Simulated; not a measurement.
**GaC: one candidate of a structure search**

The task: take a trial cell of GaC to zero force and stress.

Computed with an electronic-structure code (DFT PBE, scalar-relativistic, plane waves, PAW, unless a step's input says otherwise).

1 further run of the same task is left out (it didn't finish). Runs told in other sessions of the task aren't counted.

## 1. The system as given

The structure is hexagonal, space group P-6m2 (No. 187). The conventional cell has a = 2.879 Å, b = 2.879 Å, c = 10.738 Å, α = 90.00°, β = 90.00°, γ = 120.00°. Ga (site symmetry -6m2) has 2 C at 1.99 Å in its first shell of neighbours. Ga (site symmetry 3m) has 4 C at 1.99 to 2.16 Å in its first shell of neighbours. Around C (site symmetry 3m) lie 2 Ga at 1.99 Å. C (site symmetry -6m2) has 6 Ga at 2.16 Å in its first shell of neighbours.

Structure file:

```cif
data_structure
_symmetry_space_group_name_H-M 'P-6m2'
_symmetry_Int_Tables_number 187
_cell_length_a 2.8787
_cell_length_b 2.8787
_cell_length_c 10.7383
_cell_angle_alpha 90.000
_cell_angle_beta 90.000
_cell_angle_gamma 120.000
_cell_volume 77.07
loop_
_atom_site_label
_atom_site_type_symbol
_atom_site_symmetry_multiplicity
_atom_site_Wyckoff_symbol
_atom_site_fract_x
_atom_site_fract_y
_atom_site_fract_z
_atom_site_occupancy
Ga1 Ga 1 a 0.00000 0.00000 0.00000 1
Ga2 Ga 2 g 0.00000 0.00000 0.37088 1
C1 C 2 g 0.00000 0.00000 0.18544 1
C2 C 1 f 0.66667 0.33333 0.50000 1
```

Recipe of the guess: close-packed metal layers stacked AAA|A, with sites between them filled layer by layer (P-6m2, No. 187). The dimensions are guesses.

## 2. Probe: one point on a coarse mesh

Contents of input.yaml:

```yaml
crystal:
  lattice:
    - [2.87871993, 0.0, 0.0]
    - [-1.43935997, 2.49304459, 0.0]
    - [0.0, 0.0, 10.73826896]
  atoms:
    - { symbol: Ga, position: [0.0, 0.0, 0.0] }
    - { symbol: Ga, position: [0.0, 0.0, 0.37087821] }
    - { symbol: Ga, position: [0.0, 0.0, 0.62912179] }
    - { symbol: C, position: [0.0, 0.0, 0.18543911] }
    - { symbol: C, position: [0.66666667, 0.33333333, 0.5] }
    - { symbol: C, position: [0.0, 0.0, 0.81456089] }
basis:
  ecutwfc: 420
kpoints:
  mp_grid: { grid: [6, 6, 2] }
hamiltonian:
  xc: pbe
scf:
  occupations: { method: gaussian, width: 0.1 }
  lower_state_search: "off"
output:
  forces: true
  stress: true
  eigenvalues: true
```

Command:

```sh
$ dft run input.yaml --threads 1 --pin off --max-ram 2560MiB --backend cpu --events-out ev --progress --plain --runs-dir out
```

Log, cut to the lines that bear on the results:

```text
Warning: RAYON_NUM_THREADS=1 ignored (pool sized by the plan → 1); use --threads N
[...]
Pseudopotentials: kind: paw
Pseudopotential: Ga, paw, valence charge 13, recommended cutoff 420 eV (normal), Ga.paw
Pseudopotential: C, paw, valence charge 4, recommended cutoff 420 eV (normal), C.paw
Functional definition: PBE
[...]
Crystal: 6 atoms, lattice volume = 77.066 Å³
Basis set: ecut = 420 eV, 1487 PW (Γ), exchange–correlation on 40×40×144 points (8 copies of the dense FFT grid, shifted against one another)
Bands: 32, of which v1, the nominal top of the filled ones, is band 26 counted from 1 (25 counted from 0)
Symmetry: 12 space group operations
Space group: P-6m2 (ITA 187), of the structure as read, at distance tolerance 4.3e-5 Å
[...]
SCF converged after 7 iterations
Free energy (F): -12090.534248 eV
[...]
E sigma→0 (E₀):  -12090.520933 eV
Entropy (-TS):   -0.026630 eV (-4.438 meV/atom)
Fermi energy:    9.492656 eV
[...]
--- Forces (eV/Å), atoms counted from 1 ---
  atom   1  Ga     0.00000000    -0.00000000     0.00000000
  atom   2  Ga    -0.00000000     0.00000000     0.99816159
  atom   3  Ga    -0.00000000     0.00000000    -0.99816159
  atom   4  C      0.00000000    -0.00000000     0.39213757
  atom   5  C      0.00000000    -0.00000000     0.00000000
  atom   6  C      0.00000000    -0.00000000    -0.39213757
[...]
--- Stress (GPa, compression-positive) ---
       10.395013      -0.000000       0.000000
       -0.000000      10.395013       0.000000
        0.000000       0.000000     -21.388231
  P = ⅓ Tr σ = -0.1994 GPa (-1.994 kbar)
--- Band table (eV; the first three rows and the last of 14) ---
[...]
```

It took 5 s on 1 thread of Intel Xeon at 2.50GHz (Skylake/Cascade Lake), shared host; peak memory 0.33 GiB.

The probe gives pressure -0.2 GPa, largest force 1.00 eV/Å, gap on this mesh none (metal). A guess like this is first relaxed loosely on the coarse mesh.

## 3. Spin check on a coarse mesh

Changes to input.yaml since step 2:

```diff
@@ -9,5 +9,5 @@
     - { symbol: Ga, position: [0.0, 0.0, 0.62912179] }
-    - { symbol: C, position: [0.0, 0.0, 0.18543911] }
-    - { symbol: C, position: [0.66666667, 0.33333333, 0.5] }
-    - { symbol: C, position: [0.0, 0.0, 0.81456089] }
+    - { symbol: C, position: [0.0, 0.0, 0.18543911], spin: 1.0 }
+    - { symbol: C, position: [0.66666667, 0.33333333, 0.5], spin: 1.0 }
+    - { symbol: C, position: [0.0, 0.0, 0.81456089], spin: 1.0 }
 basis:
@@ -25 +25,4 @@
   eigenvalues: true
+  populations: true
+magnetization:
+  spin_polarized: true
```

Command:

```sh
$ dft run input.yaml --threads 1 --pin off --max-ram 2560MiB --backend cpu --events-out ev --progress --plain --runs-dir out
```

Log, cut to the lines that bear on the results:

```text
[...]
SCF converged after 21 iterations
Magnetization: 0.0002 μB (25.5001 up, 25.4999 down)
Absolute magnetization: 0.0002 μB (∫|ρ↑−ρ↓|, with the PAW one-centre terms)
Spin contamination: 0.0000 ħ² per cell (⟨S²⟩ above its minimum at these occupations)
[...]
       -0.000000       0.000000     -21.386820
  P = ⅓ Tr σ = -0.1992 GPa (-1.992 kbar)
--- Band table (eV; the first three rows and the last of 28) ---
[...]
--- Löwdin populations: 6 sites ---
  site symbol       q [e]    m [muB]
     0     Ga     12.6675     0.0000
     1     Ga     12.4932     0.0000
     2     Ga     12.4932     0.0000
     3      C      4.2930     0.0001
     4      C      4.6230     0.0000
     5      C      4.2930     0.0001
  spilling = 0.002689 (of n_electrons = 51.000000)
```

Run time: 25 s. Hardware: 1 thread of Intel Xeon at 2.50GHz (Skylake/Cascade Lake), shared host; peak memory 0.36 GiB.

By site:

```tsv
atom	Löwdin electrons
Ga1	12.67
Ga2	12.49
Ga3	12.49
C4	4.29
C5	4.62
C6	4.29
```

The same cell is solved with trial moments on C. The largest site moment that stays is 0.00 μB and the cell's total 0.00 μB. The workflow keeps spin only above 0.25 μB on a site, so the next run goes without spin.

(Part 1 of 3 ends here.)
